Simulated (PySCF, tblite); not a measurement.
# C₃H₁₀BBrN₂: geometry, infrared bands and NMR shifts

Wanted: the infrared bands and NMR shifts of C₃H₁₀BBrN₂ (`CC(C)NB(N)Br`), by calculation.

The runs use tblite 0.8.0 and PySCF 2.14.0, with density-fitted response routines of our own; the level of theory stands in each step. All values are computed, except where a source is named. Atoms are numbered from 0 throughout.

## (1) The molecule as given

17 atoms, charge 0, multiplicity 1; geometry from: force field or distance geometry start.

Bonds of the start (Å): C0–C1 1.53, C1–C2 1.50, C1–N3 1.43, N3–B4 1.49, B4–N5 1.52, B4–Br6 2.01, C0–H7 1.11, C0–H8 1.10, C0–H9 1.12, C1–H10 1.10, C2–H11 1.12, C2–H12 1.14, C2–H13 1.10, N3–H14 1.05, N5–H15 1.07, N5–H16 1.06.

## (2) Relaxing the molecule with GFN2-xTB

The job: settings as JSON, then the geometry in Å.

```
{"job": {"kind": "relax", "xc": "GFN2-xTB", "basis": "xTB"}, "charge": 0, "multiplicity": 1}
C     -1.452100    -1.510100     0.448200
C     -0.714300    -0.423600    -0.331900
C     -1.246200     0.941900     0.001000
N      0.670900    -0.482600     0.019600
B      1.568800     0.506400    -0.634300
N      2.921400     0.749800     0.019700
Br     1.525300     0.979600    -2.592200
H     -1.898000    -2.252200    -0.242000
H     -0.741100    -2.067900     1.082700
H     -2.215700    -1.045100     1.119600
H     -0.924400    -0.636500    -1.390000
H     -1.029000     1.664400    -0.826700
H     -2.382500     0.894000     0.024900
H     -0.844300     1.338700     0.949600
H      0.814200    -0.449800     1.059000
H      3.048000     0.079400     0.842800
H      2.892100     1.725800     0.440100
```

Run with:

```
$ OMP_NUM_THREADS=1 python probes_run.py task.json out
```

One launch serves the whole session: the jobs run in the order shown.

Log:

```text
step      E/eV     max force
  0    -618.47462    3.532
  1    -618.99808    1.716
  2    -619.26104    1.127
  3    -619.34682    0.703
  4    -619.41113    0.513
  5    -619.42856    0.436
  6    -619.46643    0.589
  7    -619.48816    0.664
  8    -619.51948    0.623
  9    -619.55453    0.516
 10    -619.60399    0.566
 11    -619.66288    0.610
 12    -619.72251    0.678
 13    -619.77351    0.711
 14    -619.79047    1.630
 15    -619.79052    1.907
 16    -619.87183    0.496
 17    -619.89034    0.270
 18    -619.90796    0.217
 19    -619.92014    0.263
 20    -619.93006    0.214
 21    -619.94005    0.232
 22    -619.94634    0.231
 23    -619.95130    0.209
 24    -619.95614    0.190
 25    -619.96094    0.173
 26    -619.96495    0.155
 27    -619.96796    0.197
 28    -619.97095    0.120
 29    -619.97478    0.142
 30    -619.97804    0.130
 31    -619.98174    0.126
 32    -619.98510    0.134
 33    -619.98854    0.150
 34    -619.99302    0.159
 35    -620.00023    0.194
 36    -620.01014    0.230
 37    -620.01930    0.229
 38    -620.02689    0.238
 39    -620.03373    0.230
 40    -620.04026    0.224
 41    -620.04901    0.247
 42    -620.05965    0.211
 43    -620.06895    0.292
 44    -620.07886    0.179
 45    -620.08413    0.153
 46    -620.08798    0.159
 47    -620.09150    0.134
 48    -620.09547    0.169
 49    -620.09861    0.138
 50    -620.10104    0.117
 51    -620.10271    0.112
 52    -620.10447    0.121
 53    -620.10629    0.119
 54    -620.10828    0.092
 55    -620.10986    0.111
 56    -620.11237    0.118
 57    -620.11560    0.100
 58    -620.11895    0.136
 59    -620.12135    0.134
 60    -620.12299    0.135
 61    -620.12514    0.113
 62    -620.12868    0.129
 63    -620.13166    0.096
 64    -620.13310    0.083
 65    -620.13418    0.078
 66    -620.13519    0.076
 67    -620.13610    0.074
 68    -620.13688    0.071
 69    -620.13752    0.064
 70    -620.13817    0.059
 71    -620.13882    0.059
 72    -620.13939    0.070
 73    -620.13980    0.049
 74    -620.14010    0.046
 75    -620.14035    0.033
 76    -620.14063    0.042
 77    -620.14088    0.039
 78    -620.14111    0.040
 79    -620.14132    0.046
 80    -620.14158    0.047
 81    -620.14190    0.054
 82    -620.14221    0.038
 83    -620.14247    0.041
 84    -620.14275    0.042
 85    -620.14318    0.059
 86    -620.14381    0.079
 87    -620.14444    0.066
 88    -620.14480    0.042
 89    -620.14495    0.042
 90    -620.14510    0.040
 91    -620.14533    0.035
 92    -620.14563    0.038
 93    -620.14588    0.029
 94    -620.14602    0.026
 95    -620.14612    0.028
 96    -620.14623    0.025
 97    -620.14634    0.022
 98    -620.14642    0.019
 99    -620.14648    0.018
100    -620.14653    0.018
101    -620.14660    0.014
102    -620.14668    0.015
103    -620.14673    0.015
104    -620.14677    0.017
105    -620.14684    0.018
106    -620.14695    0.024
107    -620.14714    0.030
108    -620.14738    0.030
109    -620.14763    0.034
110    -620.14783    0.034
111    -620.14800    0.031
112    -620.14817    0.035
113    -620.14837    0.051
114    -620.14860    0.036
115    -620.14884    0.046
116    -620.14905    0.034
117    -620.14926    0.031
118    -620.14943    0.030
119    -620.14960    0.040
120    -620.14975    0.038
121    -620.14991    0.048
122    -620.15008    0.048
123    -620.15028    0.038
124    -620.15044    0.037
125    -620.15059    0.030
126    -620.15071    0.024
127    -620.15078    0.018
128    -620.15083    0.016
129    -620.15087    0.016
130    -620.15093    0.018
131    -620.15101    0.020
132    -620.15110    0.023
133    -620.15121    0.026
134    -620.15129    0.025
135    -620.15136    0.013
136    -620.15140    0.013
137    -620.15144    0.018
138    -620.15149    0.025
139    -620.15155    0.022
140    -620.15164    0.017
141    -620.15173    0.022
142    -620.15182    0.026
143    -620.15189    0.024
144    -620.15198    0.025
145    -620.15208    0.033
146    -620.15222    0.036
147    -620.15239    0.036
148    -620.15265    0.055
149    -620.15283    0.059
150    -620.15302    0.036
151    -620.15312    0.044
152    -620.15320    0.015
153    -620.15324    0.015
154    -620.15330    0.015
155    -620.15333    0.021
156    -620.15336    0.016
157    -620.15338    0.014
158    -620.15340    0.010
159    -620.15341    0.007
```

Hardware: 1 thread of Arm Neoverse V2, shared host.

Relaxation path: (not every step is listed)

| step | energy from step 0 (eV) | largest force (eV/Å) |
| --- | --- | --- |
| 0 | 0.0000 | 3.5318 |
| 1 | -0.5235 | 1.7157 |
| 2 | -0.7864 | 1.1265 |
| 3 | -0.8722 | 0.7034 |
| 4 | -0.9365 | 0.5132 |
| 5 | -0.9539 | 0.4358 |
| 6 | -0.9918 | 0.5890 |
| 7 | -1.0135 | 0.6641 |
| 8 | -1.0449 | 0.6233 |
| 22 | -1.4717 | 0.2313 |
| 36 | -1.5355 | 0.2305 |
| 50 | -1.6264 | 0.1174 |
| 64 | -1.6585 | 0.0832 |
| 78 | -1.6665 | 0.0399 |
| 92 | -1.6710 | 0.0380 |
| 106 | -1.6723 | 0.0241 |
| 120 | -1.6751 | 0.0380 |
| 134 | -1.6767 | 0.0247 |
| 148 | -1.6780 | 0.0554 |
| 154 | -1.6787 | 0.0146 |
| 155 | -1.6787 | 0.0208 |
| 156 | -1.6787 | 0.0160 |
| 157 | -1.6788 | 0.0140 |
| 158 | -1.6788 | 0.0104 |
| 159 | -1.6788 | 0.0073 |

Distances of close pairs at the start and the end, largest changes first:

| bond | before (Å) | after (Å) | change (Å) |
| --- | --- | --- | --- |
| B4–N5 | 1.522 | 1.401 | -0.121 |
| B4–Br6 | 2.015 | 1.909 | -0.106 |
| N3–B4 | 1.487 | 1.396 | -0.091 |
| N5–H15 | 1.069 | 1.004 | -0.065 |
| N5–H16 | 1.063 | 1.005 | -0.058 |
| C2–H12 | 1.138 | 1.086 | -0.051 |
| N3–H14 | 1.050 | 1.010 | -0.040 |
| C2–H11 | 1.120 | 1.088 | -0.032 |

The end geometry stands in the next job.

## (3) Harmonic vibrations with GFN2-xTB

The job: settings as JSON, then the geometry in Å.

```
{"job": {"kind": "ir", "xc": "GFN2-xTB", "basis": "xTB"}, "charge": 0, "multiplicity": 1}
C     -1.235369    -1.523343     0.279683
C     -0.768384    -0.180411    -0.284472
C     -1.752407     0.934123     0.073869
N      0.556513     0.141679     0.214583
B      1.752359     0.317816    -0.483348
N      2.956233     0.629612     0.162189
Br     1.796379     0.139046    -2.383146
H     -2.209251    -1.781348    -0.126814
H     -0.530144    -2.308689     0.017512
H     -1.314056    -1.474154     1.364625
H     -0.705893    -0.258486    -1.374498
H     -1.404755     1.885843    -0.321340
H     -2.730003     0.719544    -0.348562
H     -1.851473     1.020932     1.154750
H      0.566237     0.241985     1.219238
H      3.044443     0.746856     1.155246
H      3.822574     0.761026    -0.329426
```

Log:

```text
mode    cm-1     km/mol
  1      23.7      1.24
  2      84.2      1.06
  3     119.2      3.47
  4     193.1      0.00
  5     219.2      0.16
  6     255.1      0.19
  7     338.3      2.18
  8     358.4      4.48
  9     398.0     14.25
 10     419.2     13.71
 11     448.7     35.27
 12     464.6    117.44
 13     496.2      1.70
 14     531.5      1.87
 15     606.6    142.66
 16     814.8      9.73
 17     908.3     10.73
 18     943.3      1.12
 19     969.6      0.59
 20     978.8     35.14
 21    1134.3     12.91
 22    1141.2     17.27
 23    1160.8    108.93
 24    1210.6     89.08
 25    1269.2      9.88
 26    1301.9     10.96
 27    1352.5     55.20
 28    1400.5      9.33
 29    1413.6      6.65
 30    1472.3    383.87
 31    1488.6      2.01
 32    1490.7      0.00
 33    1497.8      6.08
 34    1502.2      4.37
 35    1535.8    268.45
 36    2951.3     23.57
 37    3017.8      0.09
 38    3023.7     79.84
 39    3037.8     34.73
 40    3038.9     21.72
 41    3046.9      5.78
 42    3051.3     47.73
 43    3440.5      6.01
 44    3517.7     10.37
 45    3554.7      6.65
```

Hardware: 1 thread of Arm Neoverse V2, shared host.

The strongest bands and the atoms that carry them (share of the mass-weighted mode):

| cm⁻¹ | km/mol | atoms |
| --- | --- | --- |
| 465 | 117.4 | H15 73 %, N5 16 % |
| 607 | 142.7 | H14 70 %, N3 23 % |
| 1161 | 108.9 | B4 23 %, C1 18 % |
| 1211 | 89.1 | B4 28 %, N3 18 %, C1 15 %, N5 12 % |
| 1352 | 55.2 | H10 47 %, B4 18 %, H14 15 % |
| 1472 | 383.9 | B4 33 %, N3 31 %, H14 12 % |
| 1536 | 268.4 | H16 37 %, H15 37 %, N5 17 % |
| 3024 | 79.8 | H13 47 %, H9 45 % |

## (4) Shielding tensors: PBE0/pcSseg-1

Same as in step 3 but for these lines:

```diff
@@ -1,2 +1,2 @@
-{"job": {"kind": "ir", "xc": "GFN2-xTB", "basis": "xTB"}, "charge": 0, "multiplicity": 1}
+{"job": {"kind": "nmr", "xc": "PBE0", "basis": "pcSseg-1"}, "charge": 0, "multiplicity": 1}
 C     -1.235369    -1.523343     0.279683
```

Method: GIAO PBE0/pcSseg-1 NMR shielding, non-relativistic, gas phase.

Log:

```text
coarse grid: 63016 points
cycle   1  E = -2828.0017523185  dE = -4.577e-01  |g| = 8.468e-01  |ddm| = 3.564e+00
cycle   2  E = -2827.9924801960  dE =  9.272e-03  |g| = 6.703e-01  |ddm| = 8.090e-01
cycle   3  E = -2828.0673631034  dE = -7.488e-02  |g| = 1.716e-01  |ddm| = 5.323e-01
cycle   4  E = -2828.0735649094  dE = -6.202e-03  |g| = 3.381e-02  |ddm| = 1.499e-01
cycle   5  E = -2828.0737998877  dE = -2.350e-04  |g| = 9.825e-03  |ddm| = 3.219e-02
cycle   6  E = -2828.0738202219  dE = -2.033e-05  |g| = 1.801e-03  |ddm| = 7.270e-03
cycle   7  E = -2828.0738207503  dE = -5.284e-07  |g| = 8.757e-04  |ddm| = 1.693e-03
final grid: 133616 points
cycle   8  E = -2828.0738255679  dE =  1.520e-07  |g| = 1.297e-03  |ddm| = 2.117e-03
cycle   9  E = -2828.0738250701  dE =  4.978e-07  |g| = 2.012e-03  |ddm| = 2.139e-03
cycle  10  E = -2828.0738259257  dE = -8.557e-07  |g| = 9.232e-05  |ddm| = 1.302e-03
cycle  11  E = -2828.0738259277  dE = -1.947e-09  |g| = 7.757e-06  |ddm| = 6.525e-05
cycle  12  E = -2828.0738259277  dE = -5.457e-12  |g| = 2.938e-06  |ddm| = 8.261e-06
converged SCF energy = -2828.0738259277

GIAO shielding tensors (ppm)
atom      isotropic    diamagn.    paramagn.     s11        s22        s33       span
  0 C      158.564     247.560     -88.996    140.248    149.095    186.348     46.100
  1 C      137.970     241.504    -103.533    119.520    133.290    161.101     41.581
  2 C      158.570     247.591     -89.021    139.971    149.319    186.421     46.450
  3 N      154.098     323.824    -169.726    103.887    166.341    192.066     88.179
  4 B       75.785     193.737    -117.953     53.952     79.728     93.674     39.723
  5 N      199.552     315.568    -116.016    157.020    190.943    250.694     93.674
  6 Br    2653.146    3125.969    -472.823   2402.693   2685.613   2871.132    468.438
  7 H       30.594      29.794       0.800     26.394     27.668     37.719     11.325
  8 H       30.323      30.227       0.096     25.867     29.267     35.834      9.967
  9 H       30.926      30.816       0.111     28.006     28.852     35.921      7.915
 10 H       27.849      31.806      -3.958     22.730     27.312     33.504     10.774
 11 H       30.337      30.229       0.108     25.909     29.213     35.889      9.979
 12 H       30.576      29.781       0.795     26.384     27.647     37.698     11.314
 13 H       30.917      30.815       0.101     27.997     28.841     35.912      7.915
 14 H       29.670      36.058      -6.387     22.913     31.512     34.586     11.673
 15 H       29.560      31.340      -1.780     22.587     26.480     39.614     17.027
 16 H       29.205      29.185       0.020     21.675     27.791     38.150     16.475
```

Wall time 33 s (1 thread of Arm Neoverse V2, shared host); peak memory 0.89 GiB.

Shifts follow as δ = σ(reference) − σ, with reference shieldings (ppm) from runs at the same level and on the same kind of geometry: ¹H TMS 31.72, ¹³C TMS 186.9, ¹⁵N NH3 267.7, ¹¹B BF3·OEt2 100.1, ⁷⁹Br HBr 2622. The references are single molecules in the gas phase, so shifts against H2O, NH3, PH3, H3PO4 or CFCl3 are not on the usual liquid scales and can be off by tens of ppm. Atoms listed in one row are averaged.

| atoms | environment | σ (ppm) | δ (ppm) | δ scaled to CDCl3 |
| --- | --- | --- | --- | --- |
| C1 | sp3 CH bonded to N | 138.0 | 49.0 | 45.9 |
| C0, C2 | methyl carbon | 158.6 | 28.4 | 25.8 |
| H10 | hydrogen on an sp3 CH bonded to N | 27.85 | 3.87 | 3.75 |
| H15, H16 | hydrogen on a nitrogen bonded to B | 29.38 | 2.33 | – |
| H14 | hydrogen on a nitrogen bonded to C, B | 29.67 | 2.05 | – |
| H7, H8, H9, H11, H12, H13 | hydrogen on a methyl carbon | 30.61 | 1.10 | 1.15 |
| N3 | nitrogen bonded to C, B, H | 154.1 | 113.6 | – |
| N5 | nitrogen bonded to B, 2 H | 199.6 | 68.2 | – |
| B4 | boron bonded to Br, 2 N | 75.8 | 24.3 | – |
| Br6 | bromine bonded to B | 2653 | -31 | – |

The scaled column applies a straight-line fit of computed shieldings to shifts measured in CDCl3, with any fitted terms for Cl, Br or S neighbours (root-mean-square error 0.16 ppm for H, 1.9 ppm for C).

The run also stored atomic charges by several schemes (e):

| atoms | Mulliken | IAO | Hirshfeld | ESP fit |
| --- | --- | --- | --- | --- |
| C0, C2 | -0.21 | -0.42 | -0.12 | -0.60 |
| C1 | -0.17 | 0.02 | 0.03 | 0.57 |
| N3 | -0.49 | -0.42 | -0.19 | -0.53 |
| B4 | 0.53 | 0.19 | 0.15 | 0.29 |
| N5 | -0.47 | -0.60 | -0.27 | -0.87 |
| Br6 | -0.33 | -0.10 | -0.10 | -0.17 |

Mayer bond orders: C0–C1 1.03, C1–C2 1.03, C1–N3 0.93, N3–B4 1.22, B4–N5 1.25, B4–Br6 0.92.

## (5) What came out

| quantity | value |
| --- | --- |
| strongest single infrared mode (GFN2-xTB) | 1472 cm⁻¹, 384 km/mol |
| zero-point energy (GFN2-xTB) | 88.1 kcal/mol |
| ¹³C shifts against TMS (PBE0/pcSseg-1, means over atoms taken as alike) | 49.0, 28.4 ppm |
| ¹H shifts against TMS (PBE0/pcSseg-1, means over atoms taken as alike) | 3.87, 2.33, 2.05, 1.10 ppm |
| ¹⁵N shifts against NH3 (PBE0/pcSseg-1) | 113.6, 68.2 ppm |
| ¹¹B shifts against BF3·OEt2 (PBE0/pcSseg-1) | 24.3 ppm |
| ⁷⁹Br shifts against HBr (PBE0/pcSseg-1) | -31 ppm |

What this shows: The optimisation took 159 steps and gained 1.679 eV; among the close pairs (by a distance rule), B4–N5 changed most, from 1.522 to 1.401 Å. No mode is imaginary among the 45: a minimum at this level. The strongest single mode, at 1472 cm⁻¹, is carried by B4, N3, H14. GFN2-xTB is a fitted tight-binding method: band positions and strengths are rough. Its intensities can rank the bands wrongly. At PBE0/pcSseg-1: The widest tensor belongs to Br6: span 468 ppm, with a paramagnetic part of -473 ppm. Spin-orbit coupling is left out, which matters for shieldings and couplings at and beside the heavy atoms.
